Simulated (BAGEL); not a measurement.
# GeH3F (fluorogermane) at HF/3-21G (density fitting with qzvpp-jkfit)

Aim: the vertical ionisation energy of GeH3F (fluorogermane) at HF/3-21G (density fitting with qzvpp-jkfit), from 2 runs. 

Program for the calculation: BAGEL 1.2.2.

18 further runs of the same task are left out: 2 that didn't finish, 16 set aside as unsound or not needed.

### Step 1. The structure to begin with

GeH3F has 5 atoms, charge 0, and is taken as a singlet. As SMILES, `[F][GeH3]`. The shape is that of a PBE0-D4/def2-TZVP optimisation.

Bond lengths: F1–Ge2 1.742 Å, Ge2–H3 1.533 Å, Ge2–H4 1.533 Å, Ge2–H5 1.533 Å. Angles: F1–Ge2–H3 106.2°, F1–Ge2–H4 106.2°, F1–Ge2–H5 106.3°, H3–Ge2–H4 112.5°, H3–Ge2–H5 112.5°, H4–Ge2–H5 112.5°.

### Step 2. A single-point energy at HF/3-21G (density fitting with qzvpp-jkfit)

calc.json

```json
{ "bagel": [

{
  "title": "molecule",
  "basis": "3-21g",
  "df_basis": "qzvpp-jkfit",
  "angstrom": true,
  "geometry": [
    { "atom": "F", "xyz": [      -1.046500,       0.474300,       1.162200 ] },
    { "atom": "Ge", "xyz": [       0.068200,      -0.041600,      -0.072800 ] },
    { "atom": "H", "xyz": [       1.331000,      -0.512000,       0.658600 ] },
    { "atom": "H", "xyz": [      -0.627800,      -1.178000,      -0.831200 ] },
    { "atom": "H", "xyz": [       0.325100,       1.183600,      -0.958100 ] }
  ]
},

{ "title": "hf" },

{ "title": "print", "file": "orbitals.molden", "orbitals": true }

]}
```

Started as:

```sh
$ BAGEL_NUM_THREADS=1 BAGEL calc.json > calc.out
```

The log of the run:

```text
* using 1 threads per process

  ===============================================================
  ===============================================================

  *** Geometry ***

  { "atom" : "F", "xyz" : [     -1.977598,      0.896297,      2.196240 ] },
  { "atom" : "Ge", "xyz" : [      0.128879,     -0.078613,     -0.137572 ] },
  { "atom" : "H", "xyz" : [      2.515225,     -0.967540,      1.244574 ] },
  { "atom" : "H", "xyz" : [     -1.186370,     -2.226097,     -1.570740 ] },
  { "atom" : "H", "xyz" : [      0.614350,      2.236680,     -1.810547 ] },

  Number of auxiliary basis functions:      397

  Since a DF basis is specified, we compute 2- and 3-index integrals:
    o Being stored without compression. Storage requirement is 0.004 GB

  Number of basis functions:       37
  Number of electrons      :       44

    * METHOD: MOLECULE                             0.10

  *** RHF ***

  === Nuclear Repulsion ===
   126.6990299361

      * DIIS with orbital gradients will be used.

  === RHF iteration (3-21g) ===
      0      -2165.90259084          0.02765632           0.02
      1      -2165.97077545          0.01711410           0.02
      2      -2165.99984176          0.00116668           0.02
      3      -2166.00021430          0.00020658           0.02
      4      -2166.00022904          0.00005649           0.02
      5      -2166.00023024          0.00000681           0.02
      6      -2166.00023026          0.00000047           0.02
      7      -2166.00023026          0.00000006           0.02
      8      -2166.00023026          0.00000002           0.02
      9      -2166.00023026          0.00000000           0.02
    * SCF iteration converged.

    * Permanent dipole moment:
           (   -0.633640,     0.292995,     0.702216) a.u.

    * METHOD: HF                                   0.27

    * METHOD: PRINT                                0.00

  ===============================================================
```

Wall time 0.5 s (1 thread of Arm Neoverse V1, shared host).

### Step 3. The doublet cation

calc.json

```json
{ "bagel" : [

{
  "title" : "molecule",
  "basis" : "3-21g",
  "df_basis" : "qzvpp-jkfit",
  "angstrom" : "true",
  "geometry" : [
    { "atom" : "F", "xyz" : [   -1.046500,    0.474300,    1.162200 ] },
    { "atom" : "Ge", "xyz" : [    0.068200,   -0.041600,   -0.072800 ] },
    { "atom" : "H", "xyz" : [    1.331000,   -0.512000,    0.658600 ] },
    { "atom" : "H", "xyz" : [   -0.627800,   -1.178000,   -0.831200 ] },
    { "atom" : "H", "xyz" : [    0.325100,    1.183600,   -0.958100 ] }
  ]
},
{ "title" : "uhf", "charge" : 1, "nopen" : 1 },
{ "title" : "print", "file" : "orbitals.molden", "orbitals" : "true" }

]}
```

Started as:

```sh
$ BAGEL_NUM_THREADS=1 BAGEL calc.json > calc.out
```

The log of the run:

```text
* using 1 threads per process

  ===============================================================
  ===============================================================

  *** Geometry ***

  { "atom" : "F", "xyz" : [     -1.977598,      0.896297,      2.196240 ] },
  { "atom" : "Ge", "xyz" : [      0.128879,     -0.078613,     -0.137572 ] },
  { "atom" : "H", "xyz" : [      2.515225,     -0.967540,      1.244574 ] },
  { "atom" : "H", "xyz" : [     -1.186370,     -2.226097,     -1.570740 ] },
  { "atom" : "H", "xyz" : [      0.614350,      2.236680,     -1.810547 ] },

  Number of auxiliary basis functions:      397

  Since a DF basis is specified, we compute 2- and 3-index integrals:
    o Being stored without compression. Storage requirement is 0.004 GB

  Number of basis functions:       37
  Number of electrons      :       44

    * METHOD: MOLECULE                             0.10

  *** Open-shell HF ***

  === Nuclear Repulsion ===
   126.6990299361

      * DIIS with orbital gradients will be used.

  === UHF iteration (3-21g) ===
      0      -2165.39626851          0.05934775           0.03
      1      -2165.47662519          0.05255711           0.03
      2      -2165.51217532          0.03921710           0.03
      3      -2165.54952397          0.00165056           0.04
      4      -2165.55037429          0.00060853           0.03
      5      -2165.55066371          0.00031776           0.03
      6      -2165.55073663          0.00018405           0.03
      7      -2165.55075182          0.00014962           0.03
      8      -2165.55076733          0.00009895           0.03
      9      -2165.55077303          0.00007925           0.03
     10      -2165.55077643          0.00005687           0.03
     11      -2165.55077941          0.00004405           0.03
     12      -2165.55078234          0.00001961           0.03
     13      -2165.55078274          0.00001461           0.03
     14      -2165.55078287          0.00001316           0.04
     15      -2165.55078294          0.00001312           0.03
[... 42 lines of this table left out ...]
     58      -2165.55076975          0.00000020           0.04
     59      -2165.55076975          0.00000016           0.04
     60      -2165.55076975          0.00000014           0.03
     61      -2165.55076975          0.00000013           0.04
     62      -2165.55076975          0.00000010           0.04
     63      -2165.55076975          0.00000006           0.04
     64      -2165.55076975          0.00000001           0.03
     65      -2165.55076975          0.00000001           0.03
    * SCF iteration converged.

    * S^2 (UHF) is 0.8127

    * Permanent dipole moment:
           (   -1.123460,     1.036635,     1.021270) a.u.

    * METHOD: UHF                                  2.40

    * METHOD: PRINT                                0.00

  ===============================================================
```

It took 2.6 s on 1 thread of Arm Neoverse V1, shared host.

### Step 4. What came out

At HF/3-21G (density fitting with qzvpp-jkfit):

| quantity | value |
| --- | --- |
| singlet GeH3F: total energy | -2166.00023 Eh |
| singlet GeH3F: dipole moment | 2.52 D |
| singlet GeH3F: HOMO energy | -13.04 eV |
| singlet GeH3F: LUMO energy | 3.66 eV |
| singlet GeH3F: HOMO–LUMO gap | 16.70 eV |
| doublet cation: total energy | -2165.55077 Eh |
| doublet cation: ⟨S²⟩ | 0.813 |
| vertical ionisation energy (to the doublet cation) | 12.230 eV |

What this shows: Removing an electron at fixed nuclei costs 12.23 eV (1180 kJ/mol). −ε(HOMO) before ionisation, 13.04 eV, is 0.81 eV above this ionisation energy.
